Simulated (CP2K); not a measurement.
# GFN2-xTB run of C2H7BClP (SMILES C=C[B@@H-]([P@@H3+])Cl), part 2 of 2

CP2K 2026.2. The steps go on from the part before.

**3. The distorted shape**

The input, molecule.inp:

```
&GLOBAL
  PROJECT_NAME molecule
  RUN_TYPE ENERGY_FORCE
  PRINT_LEVEL MEDIUM
&END GLOBAL

&FORCE_EVAL
  METHOD Quickstep
  &DFT
    &QS
      METHOD XTB
      EPS_DEFAULT 1.0E-10
      &XTB
        GFN_TYPE TBLITE
        &TBLITE
          METHOD GFN2
        &END TBLITE
        CHECK_ATOMIC_CHARGES F
      &END XTB
    &END QS
    &POISSON
      PERIODIC NONE
      POISSON_SOLVER ANALYTIC
    &END POISSON
    &SCF
      SCF_GUESS ATOMIC
      EPS_SCF 1.0E-07
      MAX_SCF 150
      ADDED_MOS 8
      &DIAGONALIZATION
        ALGORITHM STANDARD
      &END DIAGONALIZATION
      &MIXING
        METHOD DIRECT_P_MIXING
        ALPHA 0.4
      &END MIXING
      &SMEAR ON
        METHOD FERMI_DIRAC
        ELECTRONIC_TEMPERATURE [K] 300
      &END SMEAR
    &END SCF
    &PRINT
      &MOMENTS
        PERIODIC F
        REFERENCE COM
        MAX_MOMENT 1
      &END MOMENTS
      &MO ON
        ENERGIES T
        OCCUPATION_NUMBERS T
        NDIGITS 6
        &EACH
          QS_SCF 0
        &END EACH
        ADD_LAST NUMERIC
      &END MO
      &HIRSHFELD OFF
      &END HIRSHFELD
    &END PRINT
  &END DFT
  &SUBSYS
    &CELL
      ABC 19.3 20.1 21.1
      PERIODIC NONE
    &END CELL
    &COORD
      C     -1.169705     0.332840     1.439350
      C     -1.056645     1.431200     0.708790
      B     -0.354595     1.516820    -0.707800
      P      0.123025    -0.237340    -1.384390
      Cl    -1.596785     1.663720    -2.123510
      H     -1.656065     0.307770     2.402020
      H     -0.757015    -0.612780     1.098200
      H     -1.484285     2.343960     1.108460
      H      0.523915     2.297620    -0.844950
      H      0.534285    -0.194320    -2.696450
      H      1.630150    -1.706850    -0.624580
      H     -0.952995    -1.081100    -1.509260
    &END COORD
    &TOPOLOGY
      &CENTER_COORDINATES
      &END CENTER_COORDINATES
    &END TOPOLOGY
  &END SUBSYS
  &PRINT
    &FORCES ON
    &END FORCES
  &END PRINT
&END FORCE_EVAL
```

Started as:

```console
OMP_NUM_THREADS=1 cp2k.psmp -i molecule.inp -o molecule.out
```

The log of the run:

```text
CP2K| version string:                                       CP2K version 2026.2
 CP2K| Input file name                                              molecule.inp

 GLOBAL| Basis set file name                                           BASIS_SET
 GLOBAL| Potential file name                                           POTENTIAL
 GLOBAL| Coordinate file name                                      __STD_INPUT__
 GLOBAL| Method name                                                        CP2K
 GLOBAL| Project name                                                   molecule
 GLOBAL| Run type                                                   ENERGY_FORCE
 GLOBAL| FFT library                                                       FFTW3
 GLOBAL| Diagonalization library                                       ScaLAPACK
 GLOBAL| Global print level                                               MEDIUM
 GLOBAL| Total number of message passing processes                             1
 GLOBAL| Number of threads for this process                                    1
 GLOBAL| CPU model name                                                  UNKNOWN

 CELL| Volume [angstrom^3]:                                          8185.323000
 CELL| Vector a [angstrom]:      19.300     0.000     0.000   |a| =    19.300000
 CELL| Vector b [angstrom]:       0.000    20.100     0.000   |b| =    20.100000
 CELL| Vector c [angstrom]:       0.000     0.000    21.100   |c| =    21.100000
 CELL| Angle (b,c), alpha [degree]:                                    90.000000
 CELL| Angle (a,c), beta  [degree]:                                    90.000000
 CELL| Angle (a,b), gamma [degree]:                                    90.000000
 CELL| Numerically orthorhombic:                                             YES
 CELL| Periodicity                                                          NONE

 GENERATE|  Preliminary Number of Bonds generated:                             0
 GENERATE|  Achieved consistency in connectivity generation.

                  #####   #####        #     #   #     #       #
                 #     # #     #      #    ##### #     #   # #####  ####
                 #     # #           #       #   ###   #       #   #    #
                 #     #  #####     #        #   #  #  #   #   #   ######
                 #   # #       #   #         #   #   # #   #   #   #
                 #    #  #     #  #          #   #  #  # # #   #    #   #
                  #### #  #####  #           #   ###   ##  #   #     ###

                                   GFN2-xTB
                                 Version 0.0

 xTB| Parameter file                                             xTB1_parameters
 xTB| Basis expansion STO-NG                                                   6
 xTB| Basis expansion STO-NG for Hydrogen                                      4
 xTB| Repulsive pair potential accuracy                               0.1000E-09
 xTB| Repulsive enhancement factor                                      0.000000
 xTB| Halogen interaction potential                                            T
 xTB| Halogen interaction potential cutoff radius                         20.000
 xTB| Nonbonded interactions                                                   F
 xTB| vdW potential type:                                              DFTD3(BJ)
 xTB| D3 Dispersion: Parameter                                         dftd3.dat
 xTB| Huckel constants ks kp kd                        1.850     2.250     2.000
 xTB| Huckel constants ksp k2sh                                  2.080     2.850
 xTB| Mataga-Nishimoto exponent                                            2.000
 xTB| Repulsion potential exponent                                         1.500
 xTB| Coordination number scaling kcn(s) kcn(p) kc     0.006    -0.003    -0.005
 xTB| Electronegativity scaling                                           -0.007
 xTB| Halogen potential scaling kxr kx2                          1.300     0.440
 xTB| SCC mixer:                                                       AUTO
 xTB| tblite accuracy:                                                 1.000E+00
 xTB| tblite SCC mixer damping:                                            0.400
 xTB| tblite SCC mixer iterations:                                           250
 xTB| tblite SCC mixer memory:                                               250
 xTB| tblite SCC mixer solver:                                         GVD
 xTB| tblite SCC mixer omega0:                                         1.000E-02
 xTB| tblite SCC mixer min weight:                                     1.000E+00
 xTB| tblite SCC mixer max weight:                                     1.000E+05
 xTB| tblite SCC mixer weight factor:                                  1.000E-02

 ATOMIC KIND INFORMATION

  1. Atomic kind: C                                     Number of atoms:       2

     Orbital Basis Set                                                 C _STO-4G

       Number of orbital shell sets:                                           2
       Number of orbital shells:                                               2
       Number of primitive Cartesian functions:                                8
       Number of Cartesian basis functions:                                    4
       Number of spherical basis functions:                                    4
       Norm type:                                                              3

     AE Potential information for                                         Carbon
       Gaussian exponent of the core charge distribution:               3.373250
       Electronic configuration (s p d ...):                       2   2   0   0

[... 126 lines left out ...]
 Number of orbital functions:                                                 37
 Number of independent orbital functions:                                     37

 SCF WAVEFUNCTION OPTIMIZATION

  Step     Update method      Time    Convergence         Total energy    Change
  ------------------------------------------------------------------------------
     1 TBLite/Diag 0.40E+00    0.0     0.83767978       -15.2586560197 -1.53E+01
     2 TBLite/Diag 0.40E+00    0.0     1.13400251       -15.6635009695 -4.05E-01
     3 TBLite/Diag 0.40E+00    0.0     0.51746798       -16.0578539004 -3.94E-01
     4 TBLite/Diag 0.40E+00    0.0     0.05815988       -16.0636656717 -5.81E-03
     5 TBLite/Diag 0.40E+00    0.0     0.04844362       -16.0647451107 -1.08E-03
     6 TBLite/Diag 0.40E+00    0.0     0.02583763       -16.0653866348 -6.42E-04
     7 TBLite/Diag 0.40E+00    0.0     0.00242310       -16.0654254159 -3.88E-05
     8 TBLite/Diag 0.40E+00    0.0     0.00477568       -16.0654317761 -6.36E-06
     9 TBLite/Diag 0.40E+00    0.0     0.00243226       -16.0654384804 -6.70E-06
    10 TBLite/Diag 0.40E+00    0.0     0.00126603       -16.0654402216 -1.74E-06
    11 TBLite/Diag 0.40E+00    0.0     0.00045518       -16.0654405020 -2.80E-07
    12 TBLite/Diag 0.40E+00    0.0     0.00005362       -16.0654405070 -5.01E-09
    13 TBLite/Diag 0.40E+00    0.0     0.00003716       -16.0654405074 -3.74E-10
    14 TBLite/Diag 0.40E+00    0.0     0.00003318       -16.0654405078 -4.39E-10
    15 TBLite/Diag 0.40E+00    0.0     0.00001478       -16.0654405082 -3.59E-10
    16 TBLite/Diag 0.40E+00    0.0     0.00000860       -16.0654405083 -5.27E-11
    17 TBLite/Diag 0.40E+00    0.0     0.00000141       -16.0654405083 -1.57E-12
    18 TBLite/Diag 0.40E+00    0.0     0.00000028       -16.0654405083 -9.59E-14
    19 TBLite/Diag 0.40E+00    0.0     0.00000020       -16.0654405083 -6.04E-14
    20 TBLite/Diag 0.40E+00    0.0     0.00000013       -16.0654405083 -6.75E-14
    21 TBLite/Diag 0.40E+00    0.0     0.00000004       -16.0654405083 -1.78E-14

  *** SCF run converged in    21 steps ***

  Core Hamiltonian energy:                                    -16.26244398999154
  Repulsive potential energy:                                   0.15539419619216
  Electrostatic energy:                                         0.05085150464153
  Self-consistent dispersion energy:                           -0.00926408535444
  Non-self consistent dispersion energy:                        0.00002186625352
  Correction for halogen bonding:                               0.00000000000000
  Electronic entropic energy:                                  -0.00000000000000
  Fermi energy:                                                -0.34188992658625

  Total energy:                                               -16.06544050825878
  Total energy (extrapolated to T->0):                        -16.06544050825878

 MULLIKEN POPULATION ANALYSIS

  # Atom   Element   Kind        Atomic population                    Net charge
       1     C          1                 4.085582                     -0.085582
       2     C          1                 4.107603                     -0.107603
       3     B          2                 2.739486                      0.260514
[... 8 lines of this table left out ...]
      12     H          5                 0.922703                      0.077297
 # Total charge                          30.000000                     -0.000000

 TB_DIPOLE| Dipole type                                             non-periodic
 TB_DIPOLE| Ref. Point [Bohr]      16.76773270      19.97013836      18.45111126
 TB_DIPOLE| Moment [a.u.]           0.29765122      -0.50340365      -0.02168875
 TB_DIPOLE| Moment [Debye]          0.75655386      -1.27952434      -0.05512731
 TB_DIPOLE| Derivative [a.u.]       0.00000000       0.00000000       0.00000000

 MO| EIGENVALUES AND OCCUPATION NUMBERS
 MO|
 MO|  Index      Eigenvalue [a.u.]        Eigenvalue [eV]             Occupation
 MO|      1              -1.040321             -28.308584               2.000000
 MO|      2              -0.683496             -18.598861               2.000000
 MO|      3              -0.608860             -16.567934               2.000000
[... 33 lines of this table left out ...]
 MO|     37               1.168701              31.801973               0.000000
 MO| Sum:                                                              30.000000
 MO| E(Fermi):           -0.341890 a.u.         -9.303298 eV
 MO| Band gap:            0.086465 a.u.          2.352837 eV

 ENERGY| Total FORCE_EVAL ( QS ) energy [hartree]            -16.065440508258778

 FORCES| Atomic forces [hartree/bohr]
 FORCES|   Atom     x               y               z               |f|
 FORCES|      1  2.93839232E-04 -1.68625273E-03 -5.27721715E-04   1.79116721E-03
 FORCES|      2 -1.15781151E-04 -2.29227577E-04 -9.31624384E-04   9.66371848E-04
 FORCES|      3 -6.00604111E-04  3.89330494E-03  2.46727960E-03   4.64822733E-03
[... 9 lines of this table left out ...]
 FORCES| Sum     1.90819582E-17 -3.69496100E-16 -1.07769696E-16
 FORCES| Total atomic force                                       3.85364498E-16

 MEMORY| Estimated peak process memory [MiB]                                 140

 -------------------------------------------------------------------------------
 ----                             MULTIGRID INFO                            ----
 -------------------------------------------------------------------------------
 total grid count     :          1722              cutoff [a.u.]            1.00

 -------------------------------------------------------------------------------
 -                                                                             -
 -                                T I M I N G                                  -
 -                                                                             -
 -------------------------------------------------------------------------------
 SUBROUTINE                       CALLS  ASD         SELF TIME        TOTAL TIME
                                MAXIMUM       AVERAGE  MAXIMUM  AVERAGE  MAXIMUM
 CP2K                                 1  1.0    0.003    0.003    0.066    0.066
 qs_forces                            1  2.0    0.000    0.000    0.058    0.058
 qs_energies                          1  3.0    0.000    0.000    0.054    0.054
 scf_env_do_scf                       1  4.0    0.000    0.000    0.049    0.049
 scf_env_do_scf_inner_loop           21  5.0    0.006    0.006    0.049    0.049
 qs_scf_new_mos                      21  6.0    0.000    0.000    0.031    0.031
 cp_dbcsr_plus_fm_fm_t               23  7.9    0.000    0.000    0.016    0.016
 calculate_dm_sparse                 22  7.0    0.000    0.000    0.016    0.016
 dbcsr_multiply_generic              23  8.9    0.001    0.001    0.012    0.012
 rebuild_ks_matrix                   22  6.9    0.000    0.000    0.010    0.010
 build_tblite_ks_matrix              22  7.9    0.010    0.010    0.010    0.010
 qs_ks_update_qs_env                 21  6.0    0.000    0.000    0.009    0.009
 copy_dbcsr_to_fm                    43  7.4    0.000    0.000    0.007    0.007
 eigensolver                         22  7.0    0.001    0.001    0.006    0.006
 make_m2s                            46  9.9    0.000    0.000    0.006    0.006
 -------------------------------------------------------------------------------

 -------------------------------------------------------------------------------
```

It took 0.3 s on 1 thread of Arm Neoverse V1, shared host.

**4. Summary of results**

This closing draws on all 2 parts.

At GFN2-xTB:

| quantity | value |
| --- | --- |
| first shape: total energy | -16.13493 Eh |
| first shape: dipole moment (from atomic charges alone) | 3.72 D |
| first shape: HOMO energy | -10.56 eV |
| first shape: LUMO energy | -5.77 eV |
| first shape: HOMO–LUMO gap | 4.80 eV |
| first shape: largest force on an atom | 0.013 eV/Å |
| distorted shape: total energy | -16.06544 Eh |
| distorted shape: dipole moment (from atomic charges alone) | 1.49 D |
| distorted shape: HOMO energy | -10.76 eV |
| distorted shape: LUMO energy | -8.41 eV |
| distorted shape: HOMO–LUMO gap | 2.35 eV |
| distorted shape: largest force on an atom | 2.505 eV/Å |
| energy change with the P4–H11 bond stretched from 1.399 to 2.238 Å | 1.891 eV |

What this shows: With the P4–H11 bond stretched from 1.399 to 2.238 Å the energy rises by 1.89 eV (182 kJ/mol). The dipole (first shape) comes from point charges on the atoms alone, without atomic dipoles, so it is partial. The dipole (distorted shape) comes from point charges on the atoms alone, without atomic dipoles, so it is partial.
